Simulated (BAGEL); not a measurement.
**GaBNH4F (SMILES B[NH][GaH][F]) at HF/3-21G (density fitting with qzvpp-jkfit)**

Aim: the energy change on altering one bond length of GaBNH4F at HF/3-21G (density fitting with qzvpp-jkfit), from 2 runs. 

The results are computed with BAGEL 1.2.2.

5 further runs of the same task are left out: 5 that didn't finish.

### Step 1. The system as given

GaBNH4F has 8 atoms, charge 0, and is taken as a singlet. SMILES: `B[NH][GaH][F]`. Geometry: a GFN2-xTB relaxation, a rough one for these elements and not checked as a minimum. This is one conformer, not always the lowest.

Bond lengths: B1–N2 1.399 Å, N2–Ga3 1.864 Å, Ga3–F4 1.745 Å, B1–H5 1.173 Å, B1–H6 1.172 Å, N2–H7 1.018 Å, Ga3–H8 1.530 Å. Angles: B1–N2–Ga3 130.3°, N2–Ga3–F4 112.9°, B1–N2–H7 117.1°, Ga3–N2–H7 112.6°, N2–B1–H5 118.3°, N2–B1–H6 119.7°, N2–Ga3–H8 129.7°, F4–Ga3–H8 117.5°, H5–B1–H6 122.0°.

### Step 2. The energy at HF/3-21G (density fitting with qzvpp-jkfit)

calc.json

```json
{ "bagel": [

{
  "title": "molecule",
  "basis": "3-21g",
  "df_basis": "qzvpp-jkfit",
  "angstrom": true,
  "geometry": [
    { "atom": "B", "xyz": [    0.506800,    1.389180,   -0.343780 ] },
    { "atom": "N", "xyz": [    0.140200,    0.289630,    0.439490 ] },
    { "atom": "Ga", "xyz": [   -0.528370,   -1.377150,   -0.059390 ] },
    { "atom": "F", "xyz": [   -0.833780,   -2.420840,    1.304860 ] },
    { "atom": "H", "xyz": [    0.397610,    1.303040,   -1.508520 ] },
    { "atom": "H", "xyz": [    0.909720,    2.361340,    0.171870 ] },
    { "atom": "H", "xyz": [    0.241200,    0.384070,    1.448530 ] },
    { "atom": "H", "xyz": [   -0.833390,   -1.929270,   -1.453050 ] }
  ]
},
{ "title": "hf" },
{ "title": "print", "file": "orbitals.molden", "orbitals": true }

]}
```

Launch:

```bash
$ BAGEL_NUM_THREADS=1 BAGEL calc.json > calc.out
```

The log of the run:

```text
* using 1 threads per process

  ===============================================================
  ===============================================================

  *** Geometry ***

  { "atom" : "B", "xyz" : [      0.957713,      2.625170,     -0.649650 ] },
  { "atom" : "N", "xyz" : [      0.264940,      0.547321,      0.830516 ] },
  { "atom" : "Ga", "xyz" : [     -0.998475,     -2.602436,     -0.112231 ] },
  { "atom" : "F", "xyz" : [     -1.575616,     -4.574725,      2.465828 ] },
  { "atom" : "H", "xyz" : [      0.751374,      2.462389,     -2.850690 ] },
  { "atom" : "H", "xyz" : [      1.719122,      4.462286,      0.324787 ] },
  { "atom" : "H", "xyz" : [      0.455802,      0.725787,      2.737325 ] },
  { "atom" : "H", "xyz" : [     -1.574879,     -3.645792,     -2.745867 ] },

  Number of auxiliary basis functions:      567

  Since a DF basis is specified, we compute 2- and 3-index integrals:
    o Being stored without compression. Storage requirement is 0.015 GB

  Number of basis functions:       57
  Number of electrons      :       56

    * METHOD: MOLECULE                             0.72

  *** RHF ***

  === Nuclear Repulsion ===
   251.2434608079

      * DIIS with orbital gradients will be used.

  === RHF iteration (3-21g) ===
      0      -2093.67087504          0.02876449           0.17
      1      -2093.81114103          0.01760920           0.16
      2      -2093.87652154          0.00141429           0.14
      3      -2093.87755205          0.00024728           0.14
      4      -2093.87758023          0.00010431           0.16
      5      -2093.87758562          0.00003132           0.13
      6      -2093.87758627          0.00000674           0.16
      7      -2093.87758631          0.00000156           0.15
      8      -2093.87758631          0.00000046           0.17
      9      -2093.87758631          0.00000017           0.18
     10      -2093.87758631          0.00000007           0.18
     11      -2093.87758631          0.00000002           0.15
     12      -2093.87758631          0.00000001           0.13
    * SCF iteration converged.

    * Permanent dipole moment:
           (   -0.016192,    -0.088192,     0.233438) a.u.

    * METHOD: HF                                   2.55

    * METHOD: PRINT                                0.01

  ===============================================================
```

It took 3.9 s on 1 thread of Intel Xeon at 2.50GHz (Skylake/Cascade Lake), shared host.

### Step 3. The distorted shape

input.json

```json
{ "bagel" : [

{
  "title" : "molecule",
  "basis" : "3-21g",
  "df_basis" : "qzvpp-jkfit",
  "angstrom" : true,
  "geometry" : [
    { "atom" : "B", "xyz" : [       0.616788,       1.719070,      -0.578779 ] },
    { "atom" : "N", "xyz" : [       0.140200,       0.289630,       0.439490 ] },
    { "atom" : "Ga", "xyz" : [      -0.528370,      -1.377150,      -0.059390 ] },
    { "atom" : "F", "xyz" : [      -0.833780,      -2.420840,       1.304860 ] },
    { "atom" : "H", "xyz" : [       0.507598,       1.632930,      -1.743519 ] },
    { "atom" : "H", "xyz" : [       1.019708,       2.691230,      -0.063129 ] },
    { "atom" : "H", "xyz" : [       0.241200,       0.384070,       1.448530 ] },
    { "atom" : "H", "xyz" : [      -0.833390,      -1.929270,      -1.453050 ] }
  ]
},

{
  "title" : "hf"
},

{
  "title" : "print",
  "file" : "orbitals.molden",
  "orbitals" : true
}

]}
```

Launch:

```bash
$ BAGEL_NUM_THREADS=1 BAGEL input.json > input.out
```

The log of the run:

```text
* using 1 threads per process

  ===============================================================
  ===============================================================

  *** Geometry ***

  { "atom" : "B", "xyz" : [      1.165560,      3.248571,     -1.093734 ] },
  { "atom" : "N", "xyz" : [      0.264940,      0.547321,      0.830516 ] },
  { "atom" : "Ga", "xyz" : [     -0.998475,     -2.602436,     -0.112231 ] },
  { "atom" : "F", "xyz" : [     -1.575616,     -4.574725,      2.465828 ] },
  { "atom" : "H", "xyz" : [      0.959221,      3.085790,     -3.294773 ] },
  { "atom" : "H", "xyz" : [      1.926969,      5.085688,     -0.119297 ] },
  { "atom" : "H", "xyz" : [      0.455802,      0.725787,      2.737325 ] },
  { "atom" : "H", "xyz" : [     -1.574879,     -3.645792,     -2.745867 ] },

  Number of auxiliary basis functions:      567

  Since a DF basis is specified, we compute 2- and 3-index integrals:
    o Being stored without compression. Storage requirement is 0.015 GB

  Number of basis functions:       57
  Number of electrons      :       56

    * METHOD: MOLECULE                             0.66

  *** RHF ***

  === Nuclear Repulsion ===
   242.7565585757

      * DIIS with orbital gradients will be used.

  === RHF iteration (3-21g) ===
      0      -2093.56587877          0.03123328           0.12
      1      -2093.70466444          0.02204320           0.12
      2      -2093.80724695          0.00222267           0.15
      3      -2093.80879705          0.00107885           0.12
      4      -2093.80911496          0.00015392           0.12
      5      -2093.80913350          0.00004753           0.12
      6      -2093.80913585          0.00001375           0.12
      7      -2093.80913603          0.00000416           0.15
      8      -2093.80913604          0.00000143           0.16
      9      -2093.80913605          0.00000076           0.16
     10      -2093.80913605          0.00000021           0.17
     11      -2093.80913605          0.00000008           0.13
     12      -2093.80913605          0.00000003           0.16
     13      -2093.80913605          0.00000001           0.18
     14      -2093.80913605          0.00000000           0.13
    * SCF iteration converged.

    * Permanent dipole moment:
           (   -0.254766,    -0.771128,     0.559256) a.u.

    * METHOD: HF                                   2.64

    * METHOD: PRINT                                0.01

  ===============================================================
```

Run time: 3.9 s. Hardware: 1 thread of Intel Xeon at 2.50GHz (Skylake/Cascade Lake), shared host.

### Step 4. Results

At HF/3-21G (density fitting with qzvpp-jkfit):

| quantity | value |
| --- | --- |
| first shape: total energy | -2093.87759 Eh |
| first shape: dipole moment | 0.64 D |
| first shape: HOMO energy | -11.92 eV |
| first shape: LUMO energy | 1.78 eV |
| first shape: HOMO–LUMO gap | 13.71 eV |
| distorted shape: total energy | -2093.80914 Eh |
| distorted shape: dipole moment | 2.51 D |
| distorted shape: HOMO energy | -10.38 eV |
| distorted shape: LUMO energy | 2.04 eV |
| distorted shape: HOMO–LUMO gap | 12.42 eV |
| energy change with the B1–N2 bond stretched from 1.399 to 1.819 Å | 1.863 eV |

With the B1–N2 bond stretched from 1.399 to 1.819 Å the energy rises by 1.86 eV (43 kcal/mol). The first shape isn't relaxed at this level, so the change isn't measured from a minimum.
